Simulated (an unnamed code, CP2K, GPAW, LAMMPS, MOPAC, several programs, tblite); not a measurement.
# What cheap methods get right for KNaCl2, part 2 of 2

KNaCl2 is computed with 12 methods, from the cheapest up to r2SCAN.

Several programs; a static lattice, no spin polarisation. Earlier steps stand in the parts before.

### 6 coarse PBE (low cutoff and mesh, the unnamed code)

input.yaml reads:

```yaml
crystal:
  lattice:
    - [2.0932428079, 1.2085342986, 6.9445186973]
    - [-2.0932428079, 1.2085342986, 6.9445186973]
    - [0.0, -2.4170685972, 6.9445186973]
  atoms:
    - { symbol: Na, position: [1.0, 0.0, 0.0] }
    - { symbol: K, position: [0.5, 0.5, 0.5] }
    - { symbol: Cl, position: [0.2592844981, 0.2592844981, 0.2592844981] }
    - { symbol: Cl, position: [0.7407155019, 0.7407155019, 0.7407155019] }
kpoints:
  mp_grid: { grid: [4, 4, 4] }
  band_path:
    path:
      - [0.0, 0.0, 0.0]
      - [0.5, 0.5, 0.5]
      - [0.8131430507, 0.1868569493, 0.5]
      - [0.5, -0.1868569493, 0.1868569493]
      - [0.5, 0.0, 0.0]
      - [0.3434284747, -0.3434284747, 0.0]
      - [0.6565715253, 0.0, 0.3434284747]
      - [0.5, 0.0, 0.5]
    npoints: 1
hamiltonian:
  xc: pbe
scf:
  occupations: { method: fermi_dirac, width: 0.02 }
  n_extra_bands: 5
output:
  forces: true
  stress: true
  eigenvalues: true
basis:
  ecutwfc: 260
```

Command:

```console
$ dft run input.yaml --threads 2 --pin off --max-ram 2764MiB --backend cpu --events-out ev --progress --plain --runs-dir out
```

What it wrote, cut to the lines that bear on the results:

```text
Warning: basis.ecutwfc = 260 eV is below the records' recommended 420 eV, and the density's cutoff is lower with it unless basis.ecutrho_ratio is high enough to keep the records' density cutoff: compare with a run at a higher cutoff
Warning: RAYON_NUM_THREADS=2 ignored (pool sized by the plan → 2); use --threads N
[...]
scf.n_extra_bands = 5 over 16 filled bands (N_el = 32.0): the run solves 21 bands
[...]
Pseudopotentials: kind: paw
Pseudopotential: Na, paw, valence charge 9, recommended cutoff 420 eV (normal), Na.paw
Pseudopotential: K, paw, valence charge 9, recommended cutoff 420 eV (normal), K.paw
Pseudopotential: Cl, paw, valence charge 7, recommended cutoff 420 eV (normal), Cl.paw
Functional definition: PBE
[...]
Crystal: 4 atoms, lattice volume = 105.408 Å³
Basis set: ecut = 260 eV, 1033 PW (Γ), FFT grids on a1−a3, a2−a3, a3, exchange–correlation on 48×48×80 points (8 copies of the dense FFT grid, shifted against one another)
[...]
Symmetry: 12 space group operations
Space group: R-3m (ITA 166), of the structure as read, at distance tolerance 4.7e-5 Å
k-points: 13 of 64
[...]
SCF iter   1: F=—  HF=-5190.247935 eV  |F-HF|=—  |Δ(HF+E_count)|=         —  Δρ=5.93e-3  dr2=9.06e-3  ethr=1.77e-3  ⟨swp⟩=7.8  Hψ=1399  notcnv=0
[...]
SCF iter   6: F=-5190.245029 eV  HF=-5190.245029 eV  |F-HF|=2.16e-8  |Δ(HF+E_count)|=   1.88e-7  Δρ=3.47e-6  dr2=1.29e-8  ethr=3.13e-10  ⟨swp⟩=7.9  Hψ=1175  notcnv=0
[...]
NSCF: frozen V_eff on 8 k-points
SCF converged after 6 iterations
Free energy (F): -5190.245029 eV
[...]
E sigma→0 (E₀):  -5190.245029 eV
Fermi energy:    3.678407 eV
[...]
--- Forces (eV/Å), atoms counted from 1 ---
  atom   1  Na     0.00000000    -0.00000000    -0.00000000
  atom   2  K      0.00000000    -0.00000000     0.00000000
  atom   3  Cl     0.00000000    -0.00000000     0.00534204
  atom   4  Cl     0.00000000     0.00000000    -0.00534204
[...]
--- Stress (GPa, compression-positive) ---
        0.890332       0.000000       0.000000
        0.000000       0.890332      -0.000000
        0.000000      -0.000000       0.897721
  P = ⅓ Tr σ = 0.8928 GPa (8.928 kbar)
--- Band table (eV; the first three rows and the last of 13) ---
[... band rows left out ...]
[...]
```

Run time: 0.72 s. Hardware: 2 threads of Arm Neoverse V2, shared host; peak memory 0.28 GiB.

Gap 5.09 eV; pressure 0.9 GPa.

Further single points at scaled volumes (the reference cell, shape and fractional coordinates held; logs not shown):

```csv
volume (Å³/atom),"energy (meV/atom, from the lowest)"
24.24,30.6
25.30,13.4
26.35,4.8
27.41,0.0
28.46,3.0
29.51,9.2
```

A third-order Birch-Murnaghan fit gives V₀ = 27.52 Å³ an atom and B₀ = 21 GPa, with shape and fractional coordinates held.

### 7 GLLB-SC (model potential, GPAW 26.7.0)

GLLB-SC adds a derivative discontinuity to the Kohn-Sham gap; it has no energy to relax with.

run.py reads:

```python
import json
from ase import Atoms
from gpaw import GPAW, PW, FermiDirac

atoms = Atoms(['Na', 'K', 'Cl', 'Cl'],
              cell=[[2.093243, 1.208534, 6.944519], [-2.093243, 1.208534, 6.944519], [0.0, -2.417069, 6.944519]],
              scaled_positions=[[1.0, 0.0, -0.0], [0.5, 0.5, 0.5], [0.259284, 0.259284, 0.259284], [0.740716, 0.740716, 0.740716]],
              pbc=True)
calc = GPAW(mode=PW(400), xc='GLLBSC', kpts={'size': (6, 6, 6), 'gamma': True},
            occupations=FermiDirac(0.02), maxiter=100, legacy_gpaw=True, txt='gpaw.txt')
atoms.calc = calc
res = {'energy': atoms.get_potential_energy(force_consistent=True)}
res['electrons'] = calc.get_number_of_electrons()
res['k'] = calc.get_ibz_k_points().tolist()
res['levels'] = [calc.get_eigenvalues(kpt=i).tolist() for i in range(len(res['k']))]
points = [[0.0, 0.0, 0.0], [0.5, 0.5, 0.5], [0.813143, 0.186857, 0.5], [0.5, -0.186857, 0.186857], [0.5, 0.0, 0.0], [0.343428, -0.343428, 0.0], [0.656572, 0.0, 0.343428], [0.5, 0.0, 0.5]]
bands = calc.fixed_density(kpts=points, symmetry='off', nbands=round(res['electrons']) // 2 + 6, convergence={'bands': -2}, txt='bands.txt')
res['points'] = [bands.get_eigenvalues(kpt=i).tolist() for i in range(len(points))]
homo, lumo = bands.get_homo_lumo()
potential = calc.hamiltonian.xc.response.calculate_discontinuity_potential(homo, lumo)
res['discontinuity'] = bands.hamiltonian.xc.response.calculate_discontinuity(potential)
json.dump(res, open('results.json', 'w'))
print('free energy (eV):', round(res['energy'], 5))
```

Command:

```console
$ python run.py
```

What it wrote, cut to the lines that bear on the results:

```text
[...]
  mode: {ecut: 400.0,
[...]
    cutoffs:
[...]
  Cutoff energy: 400.000 eV
[...]
  Total Charge: 0.000000
[...]
Number of atoms: 4
[...]
Number of bands in calculation: 20
Number of valence electrons: 30
[...]
iter:   1   -16.521165
[...]
iter:  15   -14.068117c  -7.95c -4.82c
Converged after 15 iterations.
Dipole moment: (0.000000, -0.000000, -0.000000) |e|*Ang
Energy contributions relative to reference atoms: (reference = -45838.409997)
Kinetic:        +26.653061
Potential:      -23.295928
External:        +0.000000
XC:             -16.689024
Entropy (-ST):   -0.000000
Local:           -0.736226
SIC:             +0.000000
--------------------------
Free energy:    -14.068117
Extrapolated:   -14.068117
GLLBSC response reference energy: -3.04712 eV (from HOMO)
[...]
 Kpt  Band  Eigenvalues  Occupancy
  0    13     -3.06285    2.00000
  0    14     -3.04691    2.00000
  0    15      3.53214    0.00000
  0    16      5.41854    0.00000
  1    13     -3.11548    2.00000
  1    14     -3.11111    2.00000
  1    15      4.14418    0.00000
  1    16      5.76333    0.00000
Fermi level: -1.24432
Gap: 6.579 eV
Transition (v -> c):
  (s=0, k=0, n=14, [0.00, 0.00, 0.00]) -> (s=0, k=0, n=15, [0.00, 0.00, 0.00])
No difference between direct/indirect transitions
free energy (eV): -14.06812
```

Hardware: 1 thread of Arm Neoverse V2, shared host.

Kohn-Sham gap 6.58 eV; with the derivative discontinuity of 3.02 eV the gap is 9.60 eV.

### 8 r2SCAN (plane waves, the unnamed code)

input.yaml, as its differences from that of step 6:

```diff
@@ -11,3 +11,3 @@
 kpoints:
-  mp_grid: { grid: [4, 4, 4] }
+  mp_grid: { grid: [8, 8, 8] }
   band_path:
@@ -24,5 +24,5 @@
 hamiltonian:
-  xc: pbe
+  xc: r2scan
 scf:
-  occupations: { method: fermi_dirac, width: 0.02 }
+  occupations: { method: fixed }
   n_extra_bands: 5
@@ -32,3 +32 @@
   eigenvalues: true
-basis:
-  ecutwfc: 260
```

Command:

```console
$ dft run input.yaml --threads 2 --pin off --max-ram 2764MiB --backend cpu --events-out ev --progress --plain --runs-dir out
```

What it wrote, cut to the lines that bear on the results:

```text
Warning: RAYON_NUM_THREADS=2 ignored (pool sized by the plan → 2); use --threads N
[...]
scf.n_extra_bands = 5 over 16 filled bands (N_el = 32.0): the run solves 21 bands
[...]
Pseudopotentials: kind: paw
Pseudopotential: Na, paw, valence charge 9, recommended cutoff 500 eV (meta_gga), Na.paw
Pseudopotential: K, paw, valence charge 9, recommended cutoff 500 eV (meta_gga), K.paw
Pseudopotential: Cl, paw, valence charge 7, recommended cutoff 500 eV (meta_gga), Cl.paw
Functional definition: r2SCAN
[...]
Crystal: 4 atoms, lattice volume = 105.408 Å³
Basis set: ecut = 500 eV, 2701 PW (Γ), FFT grids on a1−a3, a2−a3, a3, exchange–correlation on 128×128×216 points (64 copies of the dense FFT grid, shifted against one another)
Bands: 21, of which v1, the nominal top of the filled ones, is band 16 counted from 1 (15 counted from 0)
Symmetry: 12 space group operations
[...]
SCF iter   6: F=-5206.723889 eV  HF=-5206.723889 eV  |F-HF|=1.62e-8  |Δ(HF+E_count)|=   1.72e-7  Δρ=3.93e-6  dr2=1.19e-8  dr2_τ=2.26e-9  ethr=3.13e-10  ⟨swp⟩=10.7  Hψ=8111  notcnv=0
[...]
NSCF: frozen V_eff on 8 k-points
SCF converged after 6 iterations
Free energy (F): -5206.723889 eV
[...]
E sigma→0 (E₀):  -5206.723889 eV
Fermi energy:    0.700942 eV
[...]
--- Forces (eV/Å), atoms counted from 1 ---
  atom   1  Na    -0.00000000    -0.00000000    -0.00000000
  atom   2  K     -0.00000000     0.00000000     0.00000000
  atom   3  Cl     0.00000000    -0.00000000     0.00016684
  atom   4  Cl     0.00000000     0.00000000    -0.00016684
[...]
--- Stress (GPa, compression-positive) ---
       -0.008056       0.000000       0.000000
        0.000000      -0.008056      -0.000000
        0.000000      -0.000000       0.004386
  P = ⅓ Tr σ = -0.0039 GPa (-0.039 kbar)
--- Band table (eV; the first three rows and the last of 65) ---
[... band rows left out ...]
[...]
```

It took 11 s on 2 threads of Arm Neoverse V2, shared host; peak memory 0.66 GiB.

Gap 5.79 eV; pressure 0.0 GPa.

An earlier relaxation at this level, not shown, gives 26.35 Å³ an atom.

Further single points at scaled volumes (its own cell, shape and fractional coordinates held; logs not shown):

```csv
volume (Å³/atom),"energy (meV/atom, from the lowest)"
24.77,7.6
25.56,1.8
26.35,0.0
27.14,1.6
27.93,6.1
```

A third-order Birch-Murnaghan fit gives V₀ = 26.35 Å³ an atom and B₀ = 23 GPa, with shape and fractional coordinates held.

### 9 All methods side by side

Run the same way but not shown above: ffield.eim, PM7, GFN1-xTB (tblite), PBE/DZVP, PBE.

Gap and time are those of the single point on the reference cell; the volume comes from each method's relaxation, or else from its energy curve; the modulus is at fixed shape. Times are rough (shared host). GLLB-SC's gap includes its derivative discontinuity.

```csv
method,kind,gap (eV),volume (Å³/atom),B₀ (GPa),atoms computed,CPU time
ffield.eim,force field,–,27.03,123,4,–
PM6,semi-empirical,10.60,–,–,108,–
PM7,semi-empirical,13.09,29.06,67,108,–
GFN1-xTB (tblite),tight binding,3.95,–,–,108,–
GFN2-xTB (tblite),tight binding,1.22,26.14,15,108,–
PBE/DZVP,small basis,5.06,27.69,21,4,–
PBE/single-zeta,small basis,4.77,–,–,4,–
PBE/SZV,small basis,4.06,27.76,26,4,–
coarse PBE,low cutoff and mesh,5.09,27.52,21,4,1.2 s
GLLB-SC,model potential,9.60,–,–,4,–
PBE,plane waves,5.10,27.49,20,4,6.9 s
r2SCAN,plane waves,5.79,26.35,23,4,21 s
```

### 10 Summary of results

The summary covers parts 1 to 2.

| quantity | value |
| --- | --- |
| r2SCAN | gap 5.79 eV, 26.35 Å³/atom, B₀ 23 GPa |
| gap: nearest and farthest of the other methods | coarse PBE (-0.70 eV), PM7 (+7.30 eV) |
| volume: nearest and farthest of the other methods | GFN2-xTB (tblite) (-0.8 %), PM7 (+10.3 %) |
| bulk modulus: nearest and farthest of the other methods | PBE/DZVP, coarse PBE (about 7 % off); ffield.eim (+435 %) |

In words: Among the 9 methods compared for the gap (full PBE left aside), coarse PBE is nearest to r2SCAN and PM7 farthest. Among the 6 methods compared for the volume (full PBE left aside), GFN2-xTB (tblite) is nearest to r2SCAN and PM7 farthest. For the bulk modulus (full PBE left aside), PBE/DZVP, coarse PBE tie for nearest to r2SCAN; ffield.eim is farthest. A minimal basis or a coarse cutoff and mesh shifts results by its own error, so closeness to r2SCAN can be chance. Cluster runs see only the k-points that fold onto the zone centre, so their gaps can miss the band edges. GLLB-SC is compared with its derivative discontinuity added. No volume is given for PM6, GFN1-xTB (tblite), PBE/single-zeta, which can hide a larger miss. r2SCAN is a yardstick, not the truth: it usually gives gaps below the measured ones.
